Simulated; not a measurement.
# Hf3N2: the cost of one run

Program: an electronic-structure code. Level of theory: DFT PBE, scalar-relativistic, plane waves, PAW. These are calculated values, not measurements.

## 1. The system as given

Symmetry: R3m, No. 160, trigonal system. Conventional cell: a = 3.188 Å, b = 3.188 Å, c = 23.896 Å, α = 90.00°, β = 90.00°, γ = 120.00°. Hf (site symmetry 3m) is surrounded by 3 N at 2.26 Å. Hf (site symmetry 3m) has 6 N at 2.28 to 2.32 Å in its first shell of neighbours. Around Hf (site symmetry 3m) lie 3 N at 2.24 Å. N (site symmetry 3m) has 6 Hf at 2.26 to 2.28 Å in its first shell of neighbours. N (site symmetry 3m) has 6 Hf at 2.24 to 2.32 Å in its first shell of neighbours.

As a file:

```cif
data_structure
_symmetry_space_group_name_H-M 'P 1'
_symmetry_Int_Tables_number 1
_cell_length_a 6.3761
_cell_length_b 8.1752
_cell_length_c 8.4348
_cell_angle_alpha 94.226
_cell_angle_beta 100.893
_cell_angle_gamma 101.244
_cell_volume 420.66
loop_
_atom_site_label
_atom_site_type_symbol
_atom_site_fract_x
_atom_site_fract_y
_atom_site_fract_z
_atom_site_occupancy
Hf1 Hf 0.16744 0.00278 0.66697 1
Hf2 Hf 0.83411 0.00278 0.33364 1
Hf3 Hf 0.50077 0.00278 0.00031 1
Hf4 Hf 0.66744 0.00278 0.66697 1
Hf5 Hf 0.33411 0.00278 0.33364 1
Hf6 Hf 0.00077 0.00278 0.00031 1
Hf7 Hf 0.35257 0.66925 0.74103 1
Hf8 Hf 0.01924 0.66925 0.40770 1
Hf9 Hf 0.68590 0.66925 0.07436 1
Hf10 Hf 0.85257 0.66925 0.74103 1
Hf11 Hf 0.51924 0.66925 0.40770 1
Hf12 Hf 0.18590 0.66925 0.07436 1
Hf13 Hf 0.81425 0.33132 0.92570 1
Hf14 Hf 0.48092 0.33132 0.59237 1
Hf15 Hf 0.14759 0.33132 0.25904 1
Hf16 Hf 0.31425 0.33132 0.92570 1
Hf17 Hf 0.98092 0.33132 0.59237 1
Hf18 Hf 0.64759 0.33132 0.25904 1
N1 N 0.67707 0.83745 0.87083 1
N2 N 0.34374 0.83745 0.53750 1
N3 N 0.01040 0.83745 0.20416 1
N4 N 0.17707 0.83745 0.87083 1
N5 N 0.84374 0.83745 0.53750 1
N6 N 0.51040 0.83745 0.20416 1
N7 N 0.58125 0.49250 0.83250 1
N8 N 0.24792 0.49250 0.49917 1
N9 N 0.91458 0.49250 0.16583 1
N10 N 0.08125 0.49250 0.83250 1
N11 N 0.74792 0.49250 0.49917 1
N12 N 0.41458 0.49250 0.16583 1
```

The runs take a perfect supercell of 30 atoms; the defect goes to fractional position (0.167, 0.003, 0.667).

## 2. The perfect supercell

The input, input.yaml:

```yaml
crystal:
  lattice:
    - [-3.18806, -5.521881, 1.0e-06]
    - [0.0, 1.840627, -7.965282]
    - [7.97015, -2.760941, 0.0]
  atoms:
    - { symbol: Hf, position: [0.167438, 0.002777, 0.666975] }
    - { symbol: Hf, position: [0.834105, 0.002778, 0.333642] }
    - { symbol: Hf, position: [0.500772, 0.002779, 0.000309] }
    - { symbol: Hf, position: [0.667438, 0.002777, 0.666975] }
    - { symbol: Hf, position: [0.334105, 0.002778, 0.333642] }
    - { symbol: Hf, position: [0.000772, 0.002779, 0.000309] }
    - { symbol: Hf, position: [0.35257, 0.669253, 0.741028] }
    - { symbol: Hf, position: [0.019237, 0.669254, 0.407695] }
    - { symbol: Hf, position: [0.685904, 0.669255, 0.074362] }
    - { symbol: Hf, position: [0.85257, 0.669253, 0.741028] }
    - { symbol: Hf, position: [0.519237, 0.669254, 0.407695] }
    - { symbol: Hf, position: [0.185904, 0.669255, 0.074362] }
    - { symbol: Hf, position: [0.814255, 0.331318, 0.925702] }
    - { symbol: Hf, position: [0.480922, 0.331319, 0.592369] }
    - { symbol: Hf, position: [0.147588, 0.331317, 0.259035] }
    - { symbol: Hf, position: [0.314255, 0.331318, 0.925702] }
    - { symbol: Hf, position: [0.980922, 0.331319, 0.592369] }
    - { symbol: Hf, position: [0.647588, 0.331317, 0.259035] }
    - { symbol: "N", position: [0.67707, 0.837452, 0.870828] }
    - { symbol: "N", position: [0.343737, 0.837453, 0.537495] }
    - { symbol: "N", position: [0.010403, 0.837451, 0.204161] }
    - { symbol: "N", position: [0.17707, 0.837452, 0.870828] }
    - { symbol: "N", position: [0.843737, 0.837453, 0.537495] }
    - { symbol: "N", position: [0.510403, 0.837451, 0.204161] }
    - { symbol: "N", position: [0.58125, 0.492499, 0.8325] }
    - { symbol: "N", position: [0.247916, 0.492497, 0.499166] }
    - { symbol: "N", position: [0.914583, 0.492498, 0.165833] }
    - { symbol: "N", position: [0.08125, 0.492499, 0.8325] }
    - { symbol: "N", position: [0.747916, 0.492497, 0.499166] }
    - { symbol: "N", position: [0.414583, 0.492498, 0.165833] }
basis:
  ecutwfc: 420
  fft_grid_basis: typed
kpoints:
  mp_grid: { grid: [2, 2, 2] }
hamiltonian:
  xc: pbe
  pseudopotentials: { kind: paw }
scf:
  occupations: { method: gaussian, width: 0.05 }
output:
  forces: true
  stress: false
  eigenvalues: true
  bader: false
  write_density: true
  volumetric_format: npy
```

Started as:

```console
> dft run input.yaml --threads 4 --pin off --max-ram 10240MiB --backend cpu --events-out ev --progress --plain --runs-dir out
```

What time and memory should one allow on 4 threads of Arm Neoverse N1, shared host?

About 54 s, with a peak of 2.8 GiB.
